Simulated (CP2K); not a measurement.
**C2H5FOSi2 (SMILES FC1=CO[SiH2][SiH2]1): GFN1-xTB**

Aim: the vertical ionisation energy of C2H5FOSi2 at GFN1-xTB, from 2 runs. 

Program for the calculation: CP2K 2026.2.

2 further runs of the same task are left out: 2 set aside as unsound or not needed.

## 1. Starting point

C2H5FOSi2: 11 atoms, total charge 0, spin state singlet. SMILES: `FC1=CO[SiH2][SiH2]1`. The shape comes from a force field and isn't a relaxed structure.

Bond lengths: F1–C2 1.396 Å, C2–C3 1.325 Å, C3–O4 1.330 Å, O4–Si5 1.750 Å, C2–Si6 1.853 Å, Si5–Si6 2.303 Å, C3–H7 1.142 Å, Si5–H8 1.507 Å, Si5–H9 1.504 Å, Si6–H10 1.495 Å, Si6–H11 1.464 Å. Some angles: F1–C2–C3 119.9°, F1–C2–Si6 122.6°, C3–C2–Si6 117.5°, C2–C3–O4 128.2°, C3–O4–Si5 111.2°, O4–Si5–Si6 97.2°, C2–Si6–Si5 85.7°, C2–C3–H7 123.0°, O4–C3–H7 108.7°, O4–Si5–H8 107.9°.

## 2. Energy and forces at GFN1-xTB

molecule.inp

```
&GLOBAL
 PROJECT_NAME molecule
 RUN_TYPE ENERGY_FORCE
 PRINT_LEVEL MEDIUM
&END

&FORCE_EVAL
 METHOD QS
 &DFT
  # Quickstep
  &QS
   METHOD XTB
   EPS_DEFAULT 1.0E-10
   &XTB
    GFN_TYPE TBLITE
    &TBLITE
     METHOD GFN1
    &END
    CHECK_ATOMIC_CHARGES F
   &END
  &END
  # cluster boundary conditions
  &POISSON
   PERIODIC NONE
   POISSON_SOLVER ANALYTIC
  &END
  # self-consistent field
  &SCF
   SCF_GUESS ATOMIC
   EPS_SCF 1.0E-07
   MAX_SCF 150
   ADDED_MOS 4
   &DIAGONALIZATION
    ALGORITHM STANDARD
   &END
   &MIXING
    METHOD DIRECT_P_MIXING
    ALPHA 0.4
   &END
   &SMEAR ON
    METHOD FERMI_DIRAC
    ELECTRONIC_TEMPERATURE [K] 300
   &END
  &END
  &PRINT
   &MOMENTS
    PERIODIC F
    REFERENCE COM
    MAX_MOMENT 1
   &END
   &MO ON
    ENERGIES T
    OCCUPATION_NUMBERS T
    NDIGITS 6
    &EACH
     QS_SCF 0
    &END
    ADD_LAST NUMERIC
   &END
   &HIRSHFELD OFF
   &END
  &END
 &END
 &SUBSYS
  # box in angstrom
  &CELL
   ABC 14.4 13.5 13.9
   PERIODIC NONE
  &END
  &COORD
   F      9.144250     5.154800     5.924500
   C      8.166550     5.782100     6.698900
   C      8.416450     6.079100     7.965600
   O      7.621450     6.688800     8.840600
   Si     6.048150     7.015200     8.146100
   Si     6.492250     6.214900     6.032600
   H      9.424150     5.878100     8.464200
   H      5.831850     8.506100     8.168700
   H      4.975850     6.282600     8.904800
   H      5.698050     4.993900     5.694400
   H      6.518550     7.247000     4.995200
  &END
 &END
 &PRINT
  &FORCES ON
  &END
 &END
&END
```

The run is started by

```bash
$ OMP_NUM_THREADS=1 cp2k.psmp -i molecule.inp > molecule.out 2>&1
```

The program printed:

```text
CP2K| version string:                                       CP2K version 2026.2
[...]
 GLOBAL| Method name                                                        CP2K
[...]
 GLOBAL| Run type                                                   ENERGY_FORCE
[...]
                             - Atoms:                                         11
[...]
                             - Spherical basis functions:                     44
[...]
 Number of electrons:                                                         34
[...]
  *** SCF run converged in    16 steps ***
[...]
  Fermi energy:                                                -0.30808540369525
[...]
 TB_DIPOLE| Moment [Debye]         -2.03424546       0.85473147       0.36648358
 TB_DIPOLE| Derivative [a.u.]       0.00000000       0.00000000       0.00000000
[...]
 ENERGY| Total FORCE_EVAL ( QS ) energy [hartree]            -20.482935274686596
 FORCES| Atomic forces [hartree/bohr]
 FORCES|   Atom     x               y               z               |f|
 FORCES|      1 -8.15520708E-03  8.97338214E-03  1.80739109E-02   2.17645410E-02
 FORCES|      2  3.52953237E-03 -1.31396775E-02 -3.72912941E-02   3.96957093E-02
 FORCES|      3  7.50743252E-02 -1.36785962E-02  3.36571004E-02   8.34029897E-02
 FORCES|      4 -5.64662104E-02  1.31244056E-02 -1.59127877E-02   6.01157197E-02
 FORCES|      5 -3.30853907E-03  1.04098189E-02  1.68485720E-02   2.00794706E-02
 FORCES|      6 -1.57159572E-02 -4.24607139E-03  1.32128324E-03   1.63329796E-02
 FORCES|      7 -1.75395249E-02 -4.69110223E-04 -1.54742062E-02   2.33945732E-02
 FORCES|      8  1.93518124E-03 -1.37187087E-02  9.32441860E-03   1.67000801E-02
 FORCES|      9  1.25513088E-02  1.08281207E-02  5.05201052E-04   1.65842931E-02
 FORCES|     10  7.88820335E-03  9.38574921E-03 -6.37508415E-03   1.38187459E-02
 FORCES|     11  2.06887711E-04 -7.46931270E-03 -4.67711411E-03   8.81526126E-03
 FORCES| Sum    -2.46710204E-16 -4.16333634E-17 -1.30971622E-16
 FORCES| Total atomic force                                       2.82405432E-16
[...]
```

Run time: 0.92 s. Hardware: 1 thread of Intel Xeon 6975P-C (Granite Rapids), shared host; peak memory 0.19 GiB.

## 3. The doublet cation, same level

qs.inp

```
&global
   project qs
   run_type ENERGY_FORCE
   print_level MEDIUM
&end global

&force_eval
   method QUICKSTEP
   &dft
      charge 1
      multiplicity 2
      lsd T
      &qs
         method XTB
         eps_default 1.0E-10
         &xtb
            gfn_type TBLITE
            &tblite
               method GFN1
            &end tblite
            check_atomic_charges F
         &end xtb
      &end qs
      &poisson
         periodic NONE
         poisson_solver ANALYTIC
      &end poisson
      &scf
         scf_guess ATOMIC
         eps_scf 1.0E-07
         max_scf 150
         added_mos 4
         &diagonalization
            algorithm STANDARD
         &end diagonalization
         &mixing
            method DIRECT_P_MIXING
            alpha 0.4
         &end mixing
         &smear ON
            method FERMI_DIRAC
            electronic_temperature [K] 300
         &end smear
      &end scf
      &print
         &moments
            periodic F
            reference COM
            max_moment 1
         &end moments
         &mo ON
            energies T
            occupation_numbers T
            ndigits 6
            &each
               qs_scf 0
            &end each
            add_last NUMERIC
         &end mo
         &hirshfeld OFF
         &end hirshfeld
      &end print
   &end dft
   &subsys
      &cell
         abc 14.4 13.5 13.9
         periodic NONE
      &end cell
      &coord
         F      9.144250     5.154800     5.924500
         C      8.166550     5.782100     6.698900
         C      8.416450     6.079100     7.965600
         O      7.621450     6.688800     8.840600
         Si     6.048150     7.015200     8.146100
         Si     6.492250     6.214900     6.032600
         H      9.424150     5.878100     8.464200
         H      5.831850     8.506100     8.168700
         H      4.975850     6.282600     8.904800
         H      5.698050     4.993900     5.694400
         H      6.518550     7.247000     4.995200
      &end coord
   &end subsys
   &print
      &forces ON
      &end forces
   &end print
&end force_eval
```

The run is started by

```bash
$ OMP_NUM_THREADS=1 cp2k.psmp -i qs.inp -o qs.out
```

The program printed:

```text
CP2K| version string:                                       CP2K version 2026.2
[...]
 GLOBAL| Method name                                                        CP2K
[...]
 GLOBAL| Run type                                                   ENERGY_FORCE
[...]
                             - Atoms:                                         11
[...]
                             - Spherical basis functions:                     44
[...]
 Number of electrons:                                                         17
[...]
  *** SCF run converged in    24 steps ***
[...]
  Fermi energy:                                                -0.59311731121026
[...]
 TB_DIPOLE| Moment [Debye]         -5.40521000       2.07974619       0.26258164
 TB_DIPOLE| Derivative [a.u.]       0.00000000       0.00000000       0.00000000
[...]
 ENERGY| Total FORCE_EVAL ( QS ) energy [hartree]            -19.982561531008169
 FORCES| Atomic forces [hartree/bohr]
 FORCES|   Atom     x               y               z               |f|
 FORCES|      1 -2.15174991E-02  1.48857687E-02  2.09201362E-02   3.34998653E-02
 FORCES|      2  1.26291724E-02 -1.47141826E-02 -3.12297975E-02   3.67600791E-02
 FORCES|      3  8.07539737E-02 -1.40031403E-02  3.97730329E-02   9.10998702E-02
 FORCES|      4 -6.47691376E-02  1.22778472E-02 -2.76597330E-02   7.14901919E-02
 FORCES|      5  3.91689675E-03  1.82785186E-02  5.25847306E-02   5.58086034E-02
 FORCES|      6 -5.26684171E-03 -1.69868412E-02 -3.02969048E-02   3.51311092E-02
 FORCES|      7 -1.77248947E-02 -2.12594671E-04 -1.51929764E-02   2.33461693E-02
 FORCES|      8  3.15512684E-03 -1.17980376E-02  1.96842731E-05   1.22126534E-02
 FORCES|      9  1.05115907E-02  4.31079225E-03 -5.54851631E-03   1.26436744E-02
 FORCES|     10  1.77430231E-03  9.13394124E-03 -1.41769070E-03   9.41206025E-03
 FORCES|     11 -3.46268969E-03 -1.17207165E-03 -1.95196524E-03   4.14416941E-03
 FORCES| Sum    -3.07913417E-17 -1.04083409E-16  8.67361738E-18
 FORCES| Total atomic force                                       1.08888449E-16
[...]
```

It took 0.94 s on 1 thread of Intel Xeon 6975P-C (Granite Rapids), shared host; peak memory 0.19 GiB.

## 4. What came out

Level: GFN1-xTB.

| quantity | value |
| --- | --- |
| singlet C2H5FOSi2: total energy | -20.48294 Eh |
| singlet C2H5FOSi2: dipole moment (from atomic charges alone) | 2.24 D |
| singlet C2H5FOSi2: HOMO energy | -11.26 eV |
| singlet C2H5FOSi2: LUMO energy | -7.51 eV |
| singlet C2H5FOSi2: HOMO–LUMO gap | 3.75 eV |
| singlet C2H5FOSi2: largest force on an atom | 4.289 eV/Å |
| doublet cation: total energy | -19.98256 Eh |
| doublet cation: HOMO energy (highest over α and β) | -16.26 eV |
| doublet cation: LUMO energy (lowest over α and β) | -16.02 eV |
| doublet cation: largest force on an atom | 4.685 eV/Å |
| vertical ionisation energy (to the doublet cation) | 13.616 eV |

**Reading.** Removing an electron at fixed nuclei costs 13.62 eV (314 kcal/mol). The largest force (singlet C2H5FOSi2) is 4.29 eV/Å: the shape isn't a stationary point for this species at this level. No empirical shift is applied, and without it xTB methods put this difference several eV too high. The dipole (singlet C2H5FOSi2) comes from point charges on the atoms alone, without atomic dipoles, so it is partial.
